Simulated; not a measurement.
# CH6OSn + H2: a complex and its separated parts

The complex below is one end of an elementary step. How strongly is it bound against its free parts?

Computed with an electronic-structure code, Gaussian basis. Level: PBE0-D4/def2-TZVP structures, single points in def2-TZVPP, no counterpoise correction.

Levels: SPW92, PBE-D4, BLYP-D4, r2SCAN-D4, B97M-V, PBE0-D4, B3LYP-D4, r2SCAN0-D4, BHLYP-D4, CAM-B3LYP-D4, wB97X-V, wB97M-V, B2PLYP, PBE-QIDH, RPA on PBE, Hartree-Fock, MP2, CCSD, CCSD(T).

Cores are frozen in the correlated methods. Filled d shells of the heavier atoms are correlated. Core potentials replace the inner electrons past krypton, and spin-orbit coupling is left out. B3LYP uses VWN-RPA correlation. B2PLYP carries no dispersion term here.

88 further runs of the same task are left out: 88 set aside as unsound or not needed.

### Step 1. Where the work starts

The complex: 11 atoms, charge 0, spin multiplicity 1.

Atoms are counted from 1 here; the program's logs count them from 0.

Bond lengths: Sn1–O2 1.970 Å, Sn1–H4 1.709 Å, Sn1–H5 1.698 Å, Sn1–H6 1.709 Å, O2–C3 1.403 Å, C3–H9 1.100 Å, C3–H10 1.100 Å, C3–H11 1.094 Å, H7–H8 0.749 Å. Angles: O2–Sn1–H4 107.1°, O2–Sn1–H5 103.7°, O2–Sn1–H6 107.4°, H4–Sn1–H5 113.5°, H4–Sn1–H6 111.1°, H5–Sn1–H6 113.5°, Sn1–O2–C3 119.0°, O2–C3–H9 112.6°, O2–C3–H10 112.5°, O2–C3–H11 108.4°, H9–C3–H10 107.9°, H9–C3–H11 107.6°, H10–C3–H11 107.6°.

As a file:

| atom | x (Å) | y (Å) | z (Å) |
| --- | --- | --- | --- |
| Sn1 | -0.74522 | 1.46187 | -0.00222 |
| O2 | 0.34679 | -0.06129 | -0.60914 |
| C3 | -0.23115 | -1.33940 | -0.64968 |
| H4 | -2.07840 | 1.57816 | -1.06484 |
| H5 | 0.31597 | 2.78316 | -0.10251 |
| H6 | -1.25734 | 1.11933 | 1.59142 |
| H7 | 2.17475 | -0.20855 | 1.11538 |
| H8 | 2.60925 | -0.21113 | 1.72537 |
| H9 | -0.55542 | -1.68781 | 0.34170 |
| H10 | -1.09756 | -1.38903 | -1.32505 |
| H11 | 0.51833 | -2.04520 | -1.02044 |

Its parts: CH6OSn holds atoms 1, 2, 3, 4, 5, 6, 9, 10, 11; H2 holds atoms 7, 8. Each part counts its atoms afresh in its own runs.

### Step 2. Relaxing CH6OSn alone

relax-a/in.yaml reads:

```yaml
crystal:
  periodic: [false, false, false]
  atoms:
    - {symbol: Sn, position_ang: [-0.745218, 1.461868, -0.002221]}
    - {symbol: O, position_ang: [0.346786, -0.061291, -0.609138]}
    - {symbol: C, position_ang: [-0.231153, -1.339399, -0.649676]}
    - {symbol: H, position_ang: [-2.078403, 1.578157, -1.064838]}
    - {symbol: H, position_ang: [0.315974, 2.783161, -0.102506]}
    - {symbol: H, position_ang: [-1.257335, 1.119327, 1.591418]}
    - {symbol: H, position_ang: [-0.555420, -1.687807, 0.341700]}
    - {symbol: H, position_ang: [-1.097556, -1.389033, -1.325053]}
    - {symbol: H, position_ang: [0.518326, -2.045200, -1.020441]}
basis:
  gaussian: {orbitals: def2-TZVP}
hamiltonian: {xc: pbe0, dispersion: d4}
relax: {f_tol: 0.005, max_steps: 200}
```

On the command line:

```bash
$ dft run in.yaml --threads 4 --pin off --events-out ev --progress --plain --max-ram 9574MiB
```

The runs that follow: Relaxing H2 alone; SPW92/def2-TZVPP; PBE-D4/def2-TZVPP; BLYP-D4/def2-TZVPP; r2SCAN-D4/def2-TZVPP; B97M-V/def2-TZVPP; PBE0-D4/def2-TZVPP; B3LYP-D4/def2-TZVPP; r2SCAN0-D4/def2-TZVPP; BHLYP-D4/def2-TZVPP; CAM-B3LYP-D4/def2-TZVPP; wB97X-V/def2-TZVPP; wB97M-V/def2-TZVPP; B2PLYP/def2-TZVPP; PBE-QIDH/def2-TZVPP; RPA on PBE/def2-TZVPP; CCSD(T)/def2-TZVPP; Vibrations of CH6OSn; Vibrations of H2.

What does the calculation give? Wanted: complex less parts, CCSD(T)/def2-TZVPP; with zero-point energy; largest T1 diagnostic.

The runs gave:

| quantity | value |
| --- | --- |
| complex less parts, CCSD(T)/def2-TZVPP | -1.06 kcal/mol |
| with zero-point energy | +0.19 kcal/mol |
| largest T1 diagnostic | 0.013 |

**Reading.** At CCSD(T) the complex lies 1.06 kcal/mol below its parts. r2SCAN0-D4 is the best functional here (+0.01 kcal/mol from CCSD(T)); SPW92 is the worst (-1.18 kcal/mol). Mean unsigned error by rung: LDA 1.18, GGA 0.28, meta-GGA 0.07, hybrid 0.15, range-separated hybrid 0.14, double hybrid 0.28 kcal/mol. PBE-D4 gives a relative energy 0.43 kcal/mol too low, an error of 40 % of the reference. The complex's frequency run has imaginary modes: the structure is no minimum, so both the energy and the zero-point correction are in doubt. No counterpoise was applied, and triple zeta lacks some correlation, so the CCSD(T) reference has a basis error of its own, and close matches with it are partly luck.

Cost: 151 of the runs behind this (inputs of 2 to 11 atoms) needed 0.1 to 88 s of wall time each (median 1.4 s), on 4 threads of Arm Neoverse V2. Of these: PBE-D4/def2-TZVPP (7 runs, 2 to 11 atoms), 0.1 to 1.4 s each; BHLYP-D4/def2-TZVPP (7 runs, 2 to 11 atoms), 0.1 to 1.6 s each; PBE0-D4/def2-TZVP relaxation (4 runs, 2 to 9 atoms), 0.15 to 8 s each; r2SCAN0-D4/def2-TZVPP (7 runs, 2 to 11 atoms), 0.3 to 2.8 s each; B97M-V/def2-TZVPP (7 runs, 2 to 11 atoms), 0.15 to 6.5 s each; PBE0-D4/def2-TZVP (2 runs, 11 atoms), 44 to 84 s each. Each time covers all that its run computed. The hosts were shared, so the times are rough. The program was a development build.
